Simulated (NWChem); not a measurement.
**Atomisation of bromotrifluoromethane (CBrF3)**

```xyz
5

F      1.2957    -0.5533     1.0725
C      0.8140     0.0419     0.0000
F      1.2957    -0.5533    -1.0725
F      1.2001     1.3019     0.0000
Br    -1.1145    -0.0574     0.0000
```
Charge 0, spin multiplicity 1.

All runs are NWChem calculations. All single points use one geometry, from PBE0/def2-SVP, a minimum by its harmonic frequencies.

Basis set: def2-TZVP. The atomisation energy is electronic alone: no zero-point, thermal, spin-orbit or counterpoise terms. No value is extrapolated to the basis-set limit. Free atoms are single determinants with multiplicities F 2, C 3, Br 2. Correlated methods freeze the same cores in atoms and molecule, 13 orbitals in all.

The Hamiltonian is non-relativistic. B3LYP has NWChem's definition, with VWN1-RPA local correlation. No SCF solution was tested for a lower state. Open-shell Hartree-Fock references start from PBE0 orbitals.

**Question.** For the atomisation energy, PBE gives 445.9 kcal/mol and BP86 gives 438.8 kcal/mol. What do B3LYP, MP2, PBE0 give?

**Answer.** B3LYP: 410.1 kcal/mol; MP2: 432.6 kcal/mol; PBE0: 422.4 kcal/mol.
